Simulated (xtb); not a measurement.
# One shape, several levels: C2H4BFSi (SMILES C#C[SiH2]BF)

Wanted: a comparison of 3 runs (GFN-FF, GFN2-xTB, GFN1-xTB) of C2H4BFSi. 

Program for the calculation: xtb 6.7.1.

2 further runs of the same task are left out: 2 set aside as unsound or not needed.

### Step 1. The molecule

C2H4BFSi: 9 atoms, total charge 0, spin state singlet. SMILES: `C#C[SiH2]BF`. The coordinates come from a GFN2-xTB relaxation. This is one conformer, not always the lowest.

Bond lengths: C1–C2 1.203 Å, C2–Si3 1.857 Å, Si3–B4 1.980 Å, B4–F5 1.315 Å, C1–H6 1.053 Å, Si3–H7 1.474 Å, Si3–H8 1.473 Å, B4–H9 1.181 Å. Some angles: C1–C2–Si3 178.0°, C2–Si3–B4 109.9°, Si3–B4–F5 120.0°, C2–C1–H6 178.7°, C2–Si3–H7 105.5°, C2–Si3–H8 105.3°, B4–Si3–H7 114.0°, B4–Si3–H8 114.6°, Si3–B4–H9 126.3°, F5–B4–H9 113.7°.

### Step 2. Energy and gradient at GFN-FF (run 1)

File mol.coord:

```
$coord
     -2.239665608384      2.741217819121      3.054987944854  c
     -1.083663446167      1.062914253318      2.047858406734  c
      0.727109920972     -1.451763197983      0.402436075500  si
      1.177129300291     -0.544505685550     -3.199230739946  b
     -0.808972856691     -0.238143286225     -4.661935452191  f
     -3.273704846518      4.180074187672      3.959921094153  h
     -0.717566804043     -3.799275476299      0.809464185483  h
      3.098281570369     -1.708860437238      1.838401163081  h
      3.121052770171     -0.241639279556     -4.251883780408  h
$end
```

On the command line:

```
xtb mol.coord --grad --gfnff > xtb.out
```

What it wrote:

```text
* xtb version 6.7.1
[...]
         ::                     SUMMARY                     ::
         :::::::::::::::::::::::::::::::::::::::::::::::::::::
         :: total energy              -1.326547987407 Eh    ::
         :: gradient norm              0.054097830459 Eh/a0 ::
         ::.................................................::
         :: bond energy               -1.364133906982 Eh    ::
         :: angle energy               0.006423758684 Eh    ::
         :: torsion energy             0.000025026309 Eh    ::
         :: repulsion energy           0.062350613883 Eh    ::
         :: electrostat energy        -0.027437579570 Eh    ::
         :: dispersion energy         -0.003641417949 Eh    ::
         :: HB energy                  0.000000000000 Eh    ::
         :: XB energy                  0.000000000000 Eh    ::
         :: bonded atm energy         -0.000134481783 Eh    ::
         :: external energy            0.000000000000 Eh    ::
         :: add. restraining           0.000000000000 Eh    ::
         :: total charge               0.000000000000 e     ::
[...]
molecular dipole:
                 x           y           z       tot (Debye)
 q only:        0.545      -0.123       1.075       3.079
           -------------------------------------------------
          | TOTAL ENERGY               -1.326547987407 Eh   |
          | GRADIENT NORM               0.054097830459 Eh/α |
           -------------------------------------------------
########################################################################
[WARNING] Runtime exception occurred
-1- gfnff_setup: Could not read topology file.
########################################################################
[...]
```

Standard error:

```text
normal termination of xtb
```

Wall time 0.022 s (1 thread of Intel Xeon 6975P-C (Granite Rapids), shared host).

### Step 3. Energy and forces at GFN2-xTB (run 2)

File mol.xyz:

```xyz
9

C     -1.18518000     1.45059000     1.61663000
C     -0.57345000     0.56247000     1.08368000
Si     0.38477000    -0.76824000     0.21296000
B      0.62291000    -0.28814000    -1.69296000
F     -0.42809000    -0.12602000    -2.46699000
H     -1.73237000     2.21200000     2.09550000
H     -0.37972000    -2.01049000     0.42835000
H      1.63954000    -0.90429000     0.97284000
H      1.65159000    -0.12787000    -2.25000000
```

On the command line:

```
xtb mol.xyz --gfn 2 --json --grad > xtb.out 2> xtb.err
```

What it wrote:

```text
* xtb version 6.7.1
[...]
          :  # basis functions                  30          :
[...]
          :  # electrons                        26          :
[...]
          :  Hamiltonian                  GFN2-xTB          :
[...]
          :  net charge                          0          :
          :  unpaired electrons                  0          :
[...]
   *** convergence criteria satisfied after 14 iterations ***
[...]
         ::                     SUMMARY                     ::
         :::::::::::::::::::::::::::::::::::::::::::::::::::::
         :: total energy             -13.961552108757 Eh    ::
         :: gradient norm              0.000922222478 Eh/a0 ::
         :: HOMO-LUMO gap              2.900668965115 eV    ::
         ::.................................................::
         :: SCC energy               -14.160417058996 Eh    ::
         :: -> isotropic ES            0.039224433566 Eh    ::
         :: -> anisotropic ES         -0.000487254920 Eh    ::
         :: -> anisotropic XC          0.007560580462 Eh    ::
         :: -> dispersion             -0.004779063041 Eh    ::
         :: repulsion energy           0.198864950239 Eh    ::
         :: add. restraining           0.000000000000 Eh    ::
         :: total charge              -0.000000000000 e     ::
         :::::::::::::::::::::::::::::::::::::::::::::::::::::
[...]
        13        2.0000           -0.3830478             -10.4233 (HOMO)
        14                         -0.2764501              -7.5226 (LUMO)
[...]
     #   Z          covCN         q      C6AA      α(0)
     1   6 C        1.910    -0.079    33.256     9.313
     2   6 C        1.861    -0.127    34.700     9.515
     3  14 Si       3.646     0.401   100.022    19.177
     4   5 B        2.590     0.304    17.525     7.119
     5   9 F        0.723    -0.255    11.831     4.062
     6   1 H        0.928     0.073     2.050     2.239
     7   1 H        0.915    -0.100     5.566     3.690
     8   1 H        0.916    -0.112     6.022     3.838
     9   1 H        0.935    -0.105     5.744     3.747
[...]
     #   Z sym  total        # sym  WBO       # sym  WBO       # sym  WBO
 ---------------------------------------------------------------------------
     1   6 C    3.974 --     2 C    2.910     6 H    0.967
     2   6 C    3.943 --     1 C    2.910     3 Si   0.939
     3  14 Si   3.649 --     2 C    0.939     8 H    0.889     7 H    0.886
                             4 B    0.861
     4   5 B    3.152 --     5 F    1.185     9 H    0.976     3 Si   0.861
     5   9 F    1.201 --     4 B    1.185
     6   1 H    0.995 --     1 C    0.967
     7   1 H    0.990 --     3 Si   0.886
     8   1 H    0.987 --     3 Si   0.889
     9   1 H    0.989 --     4 B    0.976
 ---------------------------------------------------------------------------
[...]
molecular dipole:
                 x           y           z       tot (Debye)
 q only:        0.325      -0.134       0.329
   full:        0.252       0.007      -0.111       0.701
molecular quadrupole (traceless):
[...]
          | TOTAL ENERGY              -13.961552108757 Eh   |
          | GRADIENT NORM               0.000922222478 Eh/α |
          | HOMO-LUMO GAP               2.900668965115 eV   |
           -------------------------------------------------
[...]
```

Standard error:

```text
normal termination of xtb
```

Wall time 0.03 s (1 thread of Intel Xeon 6975P-C (Granite Rapids), shared host).

### Step 4. Energy and gradient at GFN1-xTB (run 3)

File input.inp:

```
$chrg 0
$spin 0
$end
```

File struc.tmol:

```
$coord
     -2.239665608384      2.741217819121      3.054987944854  c
     -1.083663446167      1.062914253318      2.047858406734  c
      0.727109920972     -1.451763197983      0.402436075500  si
      1.177129300291     -0.544505685550     -3.199230739946  b
     -0.808972856691     -0.238143286225     -4.661935452191  f
     -3.273704846518      4.180074187672      3.959921094153  h
     -0.717566804043     -3.799275476299      0.809464185483  h
      3.098281570369     -1.708860437238      1.838401163081  h
      3.121052770171     -0.241639279556     -4.251883780408  h
$end
```

On the command line:

```
xtb struc.tmol --gfn1 --json -I input.inp --grad > out.txt 2> xtb.err
```

What it wrote:

```text
* xtb version 6.7.1
[...]
[WARNING] Please study the warnings concerning your input carefully
-1- prog_main_parseArguments: The use of '--gfn1' is discouraged, please use '--gfn 1' next time
########################################################################
[...]
          :  # basis functions                  34          :
[...]
          :  # electrons                        26          :
[...]
          :  Hamiltonian                  GFN1-xTB          :
[...]
          :  net charge                          0          :
          :  unpaired electrons                  0          :
[...]
   *** convergence criteria satisfied after 10 iterations ***
[...]
         ::                     SUMMARY                     ::
         :::::::::::::::::::::::::::::::::::::::::::::::::::::
         :: total energy             -14.726217138080 Eh    ::
         :: gradient norm              0.049848669007 Eh/a0 ::
         :: HOMO-LUMO gap              3.032601519180 eV    ::
         ::.................................................::
         :: SCC energy               -14.927779673107 Eh    ::
         :: -> electrostatic           0.019255009340 Eh    ::
         :: repulsion energy           0.204272057409 Eh    ::
         :: dispersion energy         -0.002709522382 Eh    ::
         :: halogen bond corr.         0.000000000000 Eh    ::
         :: add. restraining           0.000000000000 Eh    ::
         :: total charge               0.000000000000 e     ::
         :::::::::::::::::::::::::::::::::::::::::::::::::::::
[...]
        13        2.0000           -0.4238385             -11.5332 (HOMO)
        14                         -0.3123924              -8.5006 (LUMO)
[...]
     #   Z sym  total        # sym  WBO       # sym  WBO       # sym  WBO
 ---------------------------------------------------------------------------
     1   6 c    3.982 --     2 c    2.794     6 h    0.978     3 si   0.174
     2   6 c    3.937 --     1 c    2.794     3 si   1.077
     3  14 si   4.154 --     2 c    1.077     4 b    0.944     8 h    0.924
                             7 h    0.920     1 c    0.174
     4   5 b    3.051 --     5 f    1.096     3 si   0.944     9 h    0.918
     5   9 f    1.189 --     4 b    1.096
     6   1 h    0.994 --     1 c    0.978
     7   1 h    0.991 --     3 si   0.920
     8   1 h    0.989 --     3 si   0.924
     9   1 h    1.002 --     4 b    0.918
 ---------------------------------------------------------------------------
[...]
          | TOTAL ENERGY              -14.726217138080 Eh   |
          | GRADIENT NORM               0.049848669007 Eh/α |
          | HOMO-LUMO GAP               3.032601519180 eV   |
           -------------------------------------------------
[...]
```

Standard error:

```text
normal termination of xtb
```

Run time: 0.03 s. Hardware: 1 thread of Intel Xeon 6975P-C (Granite Rapids), shared host.

### Step 5. The series

| run | level | energy (Eh) | dipole moment (D) | dispersion energy (kJ/mol) | largest force (eV/Å) | wall time |
| --- | --- | --- | --- | --- | --- | --- |
| 1 | GFN-FF | -1.326548 | 3.08 | -9.56 | 2.161 | 0.022 s |
| 2 | GFN2-xTB | -13.961552 | 0.70 | -12.55 | 0.029 | 0.03 s |
| 3 | GFN1-xTB | -14.726217 | 0.78 | -7.11 | 1.467 | 0.03 s |

### Step 6. Summary of results

```
                       quantity         value
            run 3: total energy  -14.72622 Eh
           run 3: dipole moment        0.78 D
             run 3: HOMO energy     -11.53 eV
             run 3: LUMO energy      -8.50 eV
           run 3: HOMO–LUMO gap       3.03 eV
       run 3: dispersion energy  -7.11 kJ/mol
run 3: largest force on an atom    1.467 eV/Å
```

In words: The dipole moment (its size) runs from 0.70 D (GFN2-xTB) to 3.08 D (GFN-FF). Force-field and semi-empirical energies have zeros of their own, so their totals don't compare. All runs together took 0.082 s, the longest 0.03 s.
